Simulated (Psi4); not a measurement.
# UPBE0/aug-cc-pVDZ run of SiCNF2 (SMILES N#C[Si](F)F)

Aim: the vertical ionisation energy of SiCNF2 at UPBE0/aug-cc-pVDZ, from 2 runs. 

Program for the calculation: Psi4 1.11.

## Step 1: The structure to begin with

The species is SiCNF2 (5 atoms), meant as a doublet with charge 0. SMILES: `N#C[Si](F)F`. Geometry: relaxed at PBE0-D4/def2-TZVP.

Bond lengths: N1–C2 1.152 Å, C2–Si3 1.842 Å, Si3–F4 1.580 Å, Si3–F5 1.580 Å. Angles: N1–C2–Si3 172.4°, C2–Si3–F4 107.6°, C2–Si3–F5 107.6°, F4–Si3–F5 108.8°.

## Step 2: Energy and forces at UPBE0/aug-cc-pVDZ

cf2nsi.xyz reads:

```xyz
5
CF2NSi
N      1.426100    -1.103800     1.364300
C      0.743000    -0.566400     0.607500
Si    -0.192800     0.214100    -0.773500
F     -1.655600    -0.382400    -0.757500
F     -0.270900     1.764900    -0.482300
```

run.py reads:

```python
import psi4

psi4.set_memory('1600 MB')
psi4.set_num_threads(1)
psi4.core.set_output_file('cf2nsi.out', False)

with open('cf2nsi.xyz') as f:
    atoms = ''.join(f.readlines()[2:])
molecule = psi4.geometry('0 2\n' + atoms + 'symmetry c1\nno_reorient\nno_com')

psi4.set_options({
    'reference': 'uks',
    'puream': True,
    'e_convergence': 1e-09,
    'd_convergence': 1e-08,
    'scf_type': 'pk',
    'dft_radial_points': 99,
    'dft_spherical_points': 590,
    'maxiter': 100,
})

E, wfn = psi4.gradient("pbe0/aug-cc-pVDZ", molecule=molecule, return_wfn=True)
psi4.oeprop(wfn, "WIBERG_LOWDIN_INDICES", "MULLIKEN_CHARGES", "LOWDIN_CHARGES")
print('gradient / Eh bohr^-1')
print(E.np.round(6))
print(f'energy = {wfn.energy():.10f} Eh')
```

The run is started by

```
$ python run.py
```

cf2nsi.out:

```text
gradient() will perform analytic gradient computation.

   => Loading Basis Set <=

    Name: AUG-CC-PVDZ
    Role: ORBITAL
    Keyword: BASIS

         ---------------------------------------------------------
                                   SCF
                              UKS Reference
                        1 Threads,   1525 MiB Core
         ---------------------------------------------------------

  ==> Geometry <==

    Molecular point group: c1
    Full point group: C1

    Geometry (in Angstrom), charge = 0, multiplicity = 2:

       Center              X                  Y                   Z               Mass
    ------------   -----------------  -----------------  -----------------  -----------------
         N            1.426100000000    -1.103800000000     1.364300000000    14.003074004430
         C            0.743000000000    -0.566400000000     0.607500000000    12.000000000000
         SI          -0.192800000000     0.214100000000    -0.773500000000    27.976926534650
         F           -1.655600000000    -0.382400000000    -0.757500000000    18.998403162730
         F           -0.270900000000     1.764900000000    -0.482300000000    18.998403162730

  Running in c1 symmetry.

  Rotational constants: A =      0.23988  B =      0.09712  C =      0.07369 [cm^-1]
  Rotational constants: A =   7191.52325  B =   2911.58487  C =   2209.04126 [MHz]
  Nuclear repulsion =  200.026103011271260

  Charge       = 0
  Multiplicity = 2
  Electrons    = 45
  Nalpha       = 23
  Nbeta        = 22

  ==> Algorithm <==

  SCF Algorithm Type is PK.
  DIIS enabled.
  MOM disabled.
  Fractional occupation disabled.
  Guess Type is SAD.
  Energy threshold   = 1.00e-09
  Density threshold  = 1.00e-08
  Integral threshold = 1.00e-12

  ==> Primary Basis <==

  Basis Set: AUG-CC-PVDZ
    Blend: AUG-CC-PVDZ
    Number of shells: 47
    Number of basis functions: 119
    Number of Cartesian functions: 129
    Spherical Harmonics?: true
    Max angular momentum: 2

  ==> DFT Potential <==

   => LibXC <=

    Version 7.1.2

   => Composite Functional: PBE0 <=

    PBE0 Hyb-GGA Exchange-Correlation Functional

    Deriv               =              1
    GGA                 =           TRUE
    Meta                =          FALSE

    Exchange Hybrid     =           TRUE
    MP2 Hybrid          =          FALSE

   => Exchange Functionals <=

    0.7500   Perdew, Burke & Ernzerhof

   => Exact (HF) Exchange <=

    0.2500               HF

   => Correlation Functionals <=

    1.0000   Perdew, Burke & Ernzerhof

   => LibXC Density Thresholds  <==

    XC_HYB_GGA_XC_PBEH:  1.00E-15

   => Molecular Quadrature <=

    Radial Scheme          =       TREUTLER
    Pruning Scheme         =           NONE
    Nuclear Scheme         =       TREUTLER

    Blocking Scheme        =         OCTREE
    BS radius alpha        =              1
    Pruning alpha          =              1
    Radial Points          =             99
    Spherical Points       =            590
    Total Points           =         284142
    Total Blocks           =           2130
    Max Points             =            256
    Max Functions          =            119
    Weights Tolerance      =       1.00E-15

  ==> Integral Setup <==

  Using in-core PK algorithm.
   Calculation information:
      Number of atoms:                   5
      Number of AO shells:              47
      Number of primitives:            153
      Number of atomic orbitals:       129
      Number of basis functions:       119

      Integral cutoff                 1.00e-12
      Number of threads:                 1

  Performing in-core PK
  Using 50986740 doubles for integral storage.
  We computed 611574 shell quartets total.
  Whereas there are 636756 unique shell quartets.

  ==> DiskJK: Disk-Based J/K Matrices <==

    J tasked:                  Yes
    K tasked:                  Yes
    wK tasked:                  No
    Memory [MiB]:             1029
    Schwarz Cutoff:          1E-12

  Cached 12.5% of DFT collocation blocks in 0.104 [GiB].

  Minimum eigenvalue in the overlap matrix is 3.5970546900E-04.
  Reciprocal condition number of the overlap matrix is 5.2835219105E-05.
    Using symmetric orthogonalization.

  ==> Pre-Iterations <==

  SCF Guess: Superposition of Atomic Densities via on-the-fly atomic UHF (no occupation information).

   -------------------------
    Irrep   Nso     Nmo
   -------------------------
     A        119     119
   -------------------------
    Total     119     119
   -------------------------

  ==> Iterations <==

                        Total Energy        Delta E     RMS |[F,P]|

   @UKS iter SAD:  -580.90980796724841   -5.80910e+02   0.00000e+00
   @UKS iter   1:  -581.42750893168568   -5.17701e-01   6.14675e-03 ADIIS/DIIS
   @UKS iter   2:  -580.41150026033745    1.01601e+00   1.20803e-02 ADIIS/DIIS
   @UKS iter   3:  -581.60356154225531   -1.19206e+00   3.73402e-03 ADIIS/DIIS
   @UKS iter   4:  -581.68860133100770   -8.50398e-02   1.16503e-03 ADIIS/DIIS
   @UKS iter   5:  -581.69715068870028   -8.54936e-03   1.86184e-04 ADIIS/DIIS
   @UKS iter   6:  -581.69744462637561   -2.93938e-04   9.45669e-05 DIIS
   @UKS iter   7:  -581.69751020977503   -6.55834e-05   4.28180e-05 DIIS
   @UKS iter   8:  -581.69752386061566   -1.36508e-05   8.25759e-06 DIIS
   @UKS iter   9:  -581.69752498420303   -1.12359e-06   2.44950e-06 DIIS
   @UKS iter  10:  -581.69752517945460   -1.95252e-07   1.17141e-06 DIIS
   @UKS iter  11:  -581.69752524293494   -6.34803e-08   6.08486e-07 DIIS
   @UKS iter  12:  -581.69752526690820   -2.39733e-08   2.32338e-07 DIIS
   @UKS iter  13:  -581.69752527027242   -3.36422e-09   6.72752e-08 DIIS
   @UKS iter  14:  -581.69752527042078   -1.48361e-10   3.00749e-08 DIIS
   @UKS iter  15:  -581.69752527043522   -1.44382e-11   8.83300e-09 DIIS
  Energy and wave function converged.

  ==> Post-Iterations <==

   Electrons on quadrature grid:
      Nalpha   =   22.9999978464 ; deviation = -2.154e-06
      Nbeta    =   21.9999979362 ; deviation = -2.064e-06
      Ntotal   =   44.9999957826 ; deviation = -4.217e-06

   @Spin Contamination Metric:   1.698396781E-03
   @S^2 Expected:                7.500000000E-01
   @S^2 Observed:                7.516983968E-01
   @S   Expected:                5.000000000E-01
   @S   Observed:                5.000000000E-01

    Orbital Energies [Eh]
    ---------------------

    Alpha Occupied:

       1A    -66.421997     2A    -24.839439     3A    -24.839437
       4A    -14.443589     5A    -10.293449     6A     -5.480053
       7A     -3.815539     8A     -3.814775     9A     -3.812968
      10A     -1.292394    11A     -1.273796    12A     -0.972306
      13A     -0.667618    14A     -0.576811    15A     -0.564451
      16A     -0.530597    17A     -0.500071    18A     -0.500024
      19A     -0.484846    20A     -0.418114    21A     -0.399062
      22A     -0.396749    23A     -0.297817

    Alpha Virtual:

      24A     -0.057510    25A     -0.053400    26A      0.011438
      27A      0.023072    28A      0.023452    29A      0.025096
      30A      0.065405    31A      0.084106    32A      0.084867
      33A      0.089228    34A      0.097950    35A      0.112841
      36A      0.136759    37A      0.138213    38A      0.154030
      39A      0.174907    40A      0.182119    41A      0.183380
      42A      0.212518    43A      0.219818    44A      0.239060
      45A      0.241475    46A      0.245626    47A      0.260435
      48A      0.266776    49A      0.285950    50A      0.299260
      51A      0.306164    52A      0.347426    53A      0.372496
      54A      0.387893    55A      0.411701    56A      0.432199
      57A      0.436906    58A      0.447754    59A      0.513060
      60A      0.538046    61A      0.540127    62A      0.589640
      63A      0.605527    64A      0.628391    65A      0.643167
      66A      0.663051    67A      0.704618    68A      0.720962
      69A      0.793916    70A      0.817130    71A      0.819727
      72A      0.820795    73A      0.877967    74A      0.894237
      75A      0.908680    76A      1.038440    77A      1.132992
      78A      1.158521    79A      1.179367    80A      1.249449
      81A      1.283732    82A      1.287181    83A      1.307766
      84A      1.309710    85A      1.318724    86A      1.366666
      87A      1.375554    88A      1.403012    89A      1.403913
      90A      1.417922    91A      1.448447    92A      1.453216
      93A      1.537863    94A      1.538685    95A      1.663542
      96A      1.713872    97A      1.729916    98A      1.784929
      99A      1.927049   100A      1.930295   101A      2.201311
     102A      2.288925   103A      2.289180   104A      2.519458
     105A      2.542286   106A      2.709370   107A      2.784787
     108A      2.814880   109A      3.087984   110A      4.405313
     111A      4.415655   112A      4.418418   113A      4.463287
     114A      4.528879   115A      4.555964   116A      4.568966
     117A      4.576680   118A      4.612895   119A      4.615800

    Beta Occupied:

       1A    -66.418375     2A    -24.836927     3A    -24.836924
       4A    -14.442437     5A    -10.291673     6A     -5.474599
       7A     -3.811575     8A     -3.809876     9A     -3.805356
      10A     -1.286573    11A     -1.267981    12A     -0.969223
      13A     -0.653789    14A     -0.568333    15A     -0.556707
      16A     -0.517722    17A     -0.496024    18A     -0.491756
      19A     -0.482331    20A     -0.410962    21A     -0.395237
      22A     -0.394257

    Beta Virtual:

      23A     -0.144449    24A     -0.047249    25A     -0.036379
      26A      0.020064    27A      0.029032    28A      0.030225
      29A      0.035319    30A      0.076435    31A      0.088422
      32A      0.089294    33A      0.110973    34A      0.117638
      35A      0.117966    36A      0.143457    37A      0.148482
      38A      0.158709    39A      0.179345    40A      0.184659
      41A      0.186074    42A      0.221203    43A      0.227236
      44A      0.242884    45A      0.248750    46A      0.254535
      47A      0.268311    48A      0.270732    49A      0.294612
      50A      0.306812    51A      0.312158    52A      0.362412
      53A      0.380876    54A      0.394461    55A      0.416408
      56A      0.439753    57A      0.446605    58A      0.453903
      59A      0.532145    60A      0.555721    61A      0.571653
      62A      0.593384    63A      0.615547    64A      0.631236
      65A      0.654870    66A      0.674636    67A      0.709131
      68A      0.727868    69A      0.810287    70A      0.820294
      71A      0.823581    72A      0.832346    73A      0.887464
      74A      0.900150    75A      0.915296    76A      1.042265
      77A      1.134043    78A      1.165313    79A      1.185570
      80A      1.251624    81A      1.287562    82A      1.288324
      83A      1.312135    84A      1.313924    85A      1.323226
      86A      1.372325    87A      1.376895    88A      1.407037
      89A      1.409500    90A      1.423210    91A      1.451735
      92A      1.456753    93A      1.540838    94A      1.543342
      95A      1.670512    96A      1.724501    97A      1.735545
      98A      1.791890    99A      1.929924   100A      1.933606
     101A      2.204515   102A      2.291846   103A      2.292255
     104A      2.523557   105A      2.546427   106A      2.713875
     107A      2.791047   108A      2.821898   109A      3.089986
     110A      4.410793   111A      4.418004   112A      4.423500
     113A      4.467240   114A      4.536552   115A      4.559791
     116A      4.570955   117A      4.580531   118A      4.616985
     119A      4.620427

    Final Occupation by Irrep:
              A
    DOCC [    22 ]
    SOCC [     1 ]
    NA   [    23 ]
    NB   [    22 ]

  @UKS Final Energy:  -581.69752527043522

   => Energetics <=

    Nuclear Repulsion Energy =            200.0261030112712604
    One-Electron Energy =               -1201.6476089335235429
    Two-Electron Energy =                 460.6173344458066481
    DFT Exchange-Correlation Energy =     -40.6933537939896368
    Empirical Dispersion Energy =           0.0000000000000000
    VV10 Nonlocal Energy =                  0.0000000000000000
    Total Energy =                       -581.6975252704353352

  UHF NO Occupations:
  HONO-2 :   21  A 1.9999035
  HONO-1 :   22  A 1.9994147
  HONO-0 :   23  A 1.0000000
  LUNO+0 :   24  A 0.0005853
  LUNO+1 :   25  A 0.0000965
  LUNO+2 :   26  A 0.0000558
  LUNO+3 :   27  A 0.0000365

Computation Completed

Properties will be evaluated at   0.000000,   0.000000,   0.000000 [a0]

Properties computed using the SCF density matrix

 Multipole Moments:

 ------------------------------------------------------------------------------------
     Multipole            Electronic (a.u.)      Nuclear  (a.u.)        Total (a.u.)
 ------------------------------------------------------------------------------------

 L = 1.  Multiply by 2.5417464519 to convert [e a0] to [Debye]
 Dipole X            :         10.3688175          -10.5767971           -0.2079796
 Dipole Y            :         -7.9097528            8.1539793            0.2442264
 Dipole Z            :         15.7552579          -16.6146611           -0.8594031
 Magnitude           :                                                    0.9173199

 ------------------------------------------------------------------------------------

	total time  =         26 seconds =       0.43 minutes

         ------------------------------------------------------------
                                   SCF GRAD
         ------------------------------------------------------------

  ==> Geometry <==

    Molecular point group: c1
    Full point group: C1

    Geometry (in Angstrom), charge = 0, multiplicity = 2:

       Center              X                  Y                   Z               Mass
    ------------   -----------------  -----------------  -----------------  -----------------
         N            1.426100000000    -1.103800000000     1.364300000000    14.003074004430
         C            0.743000000000    -0.566400000000     0.607500000000    12.000000000000
         SI          -0.192800000000     0.214100000000    -0.773500000000    27.976926534650
         F           -1.655600000000    -0.382400000000    -0.757500000000    18.998403162730
         F           -0.270900000000     1.764900000000    -0.482300000000    18.998403162730

  Nuclear repulsion =  200.026103011271260

  ==> Basis Set <==

  Basis Set: AUG-CC-PVDZ
    Blend: AUG-CC-PVDZ
    Number of shells: 47
    Number of basis functions: 119
    Number of Cartesian functions: 129
    Spherical Harmonics?: true
    Max angular momentum: 2

  ==> DirectJKGrad: Integral-Direct SCF Gradients <==

    Gradient:                    1
    J tasked:                  Yes
    K tasked:                  Yes
    wK tasked:                  No
    Integrals threads:           1
    Schwarz Cutoff:          1E-12

  ==> DFT Potential <==

   => LibXC <=

    Version 7.1.2

   => Composite Functional: PBE0 <=

    PBE0 Hyb-GGA Exchange-Correlation Functional

    Deriv               =              1
    GGA                 =           TRUE
    Meta                =          FALSE

    Exchange Hybrid     =           TRUE
    MP2 Hybrid          =          FALSE

   => Exchange Functionals <=

    0.7500   Perdew, Burke & Ernzerhof

   => Exact (HF) Exchange <=

    0.2500               HF

   => Correlation Functionals <=

    1.0000   Perdew, Burke & Ernzerhof

   => LibXC Density Thresholds  <==

    XC_HYB_GGA_XC_PBEH:  1.00E-15

   => Molecular Quadrature <=

    Radial Scheme          =       TREUTLER
    Pruning Scheme         =           NONE
    Nuclear Scheme         =       TREUTLER

    Blocking Scheme        =         OCTREE
    BS radius alpha        =              1
    Pruning alpha          =              1
    Radial Points          =             99
    Spherical Points       =            590
    Total Points           =         284142
    Total Blocks           =           2130
    Max Points             =            256
    Max Functions          =            119
    Weights Tolerance      =       1.00E-15

  -Total Gradient:
     Atom            X                  Y                   Z
    ------   -----------------  -----------------  -----------------
       1       -0.014645898484     0.011496987868    -0.016014780919
       2        0.011390651391    -0.008780983528     0.011178169913
       3       -0.029417756140     0.017531171419     0.011202589176
       4        0.030424375669     0.011749230404    -0.000368451757
       5        0.002218907398    -0.031980186053    -0.005974487722

	total time  =         15 seconds =       0.25 minutes

Properties will be evaluated at   0.000000,   0.000000,   0.000000 [a0]
OEProp: No title given, name of density matrix used for the following properties is 'SCF alpha density'
  Mulliken Charges: (a.u.)
   Center  Symbol    Alpha    Beta     Spin     Total
       1     N     3.64091  3.59608  0.04483 -0.23699
       2     C     3.03975  2.98274  0.05701 -0.02249
       3    SI     6.77094  5.86075  0.91019  1.36832
       4     F     4.77420  4.78022 -0.00602 -0.55442
       5     F     4.77420  4.78022 -0.00602 -0.55442

   Total alpha = 23.00000, Total beta = 22.00000, Total charge =  0.00000

  Lowdin Charges: (a.u.)
   Center  Symbol    Alpha    Beta     Spin     Total
       1     N     3.52177  3.48326  0.03851 -0.00503
       2     C     3.20649  3.07147  0.13502 -0.27797
       3    SI     6.91415  6.25943  0.65473  0.82642
       4     F     4.67879  4.59292  0.08587 -0.27171
       5     F     4.67879  4.59292  0.08588 -0.27171

  Total alpha = 23.00000, Total beta = 22.00000, Total charge = -0.00000

  Wiberg Bond Indices using Orthogonal Lowdin Orbitals:

  Total Bond Index:
  Irrep: 1 Size: 5 x 5

                 1                   2                   3                   4                   5

    1     0.00000000000000     3.56783231277217     0.40502806978072     0.03004487626430     0.03004419633439
    2     3.56783231277217     0.00000000000000     1.24319944189210     0.18263045883575     0.18262064108092
    3     0.40502806978072     1.24319944189210     0.00000000000000     1.63203362822188     1.63202668739246
    4     0.03004487626430     0.18263045883575     1.63203362822188     0.00000000000000     0.12518106146197
    5     0.03004419633439     0.18262064108092     1.63202668739246     0.12518106146197     0.00000000000000

  Alpha Contribution:
  Irrep: 1 Size: 5 x 5

                 1                   2                   3                   4                   5

    1     0.00000000000000     1.79047394914279     0.20529203161812     0.01479694334199     0.01479659642801
    2     1.79047394914279     0.00000000000000     0.70890755214995     0.09395422331432     0.09394945371847
    3     0.20529203161812     0.70890755214995     0.00000000000000     0.83813432671341     0.83813168105922
    4     0.01479694334199     0.09395422331432     0.83813432671341     0.00000000000000     0.06165237987026
    5     0.01479659642801     0.09394945371847     0.83813168105922     0.06165237987026     0.00000000000000

  Beta Contribution:
  Irrep: 1 Size: 5 x 5

                 1                   2                   3                   4                   5

    1     0.00000000000000     1.77735836362938     0.19973603816259     0.01524793292231     0.01524759990638
    2     1.77735836362938     0.00000000000000     0.53429188974215     0.08867623552143     0.08867118736244
    3     0.19973603816259     0.53429188974215     0.00000000000000     0.79389930150847     0.79389500633324
    4     0.01524793292231     0.08867623552143     0.79389930150847     0.00000000000000     0.06352868159172
    5     0.01524759990638     0.08867118736244     0.79389500633324     0.06352868159172     0.00000000000000

  Atomic Valences:

 #  #
 Irrep: 1
      1:    4.032949455151577
      2:    5.176282854580936
      3:    4.912287827287154
      4:    1.969890024783906
      5:    1.969872586269738
```

The script printed:

```text
gradient / Eh bohr^-1
[[-0.014646  0.011497 -0.016015]
 [ 0.011391 -0.008781  0.011178]
 [-0.029418  0.017531  0.011203]
 [ 0.030424  0.011749 -0.000368]
 [ 0.002219 -0.03198  -0.005974]]
energy = -581.6975252704 Eh
```

Wall time 42 s (1 thread of Intel Xeon 6975P-C (Granite Rapids), shared host); peak memory 0.78 GiB.

(Continued in part 2 of 2.)
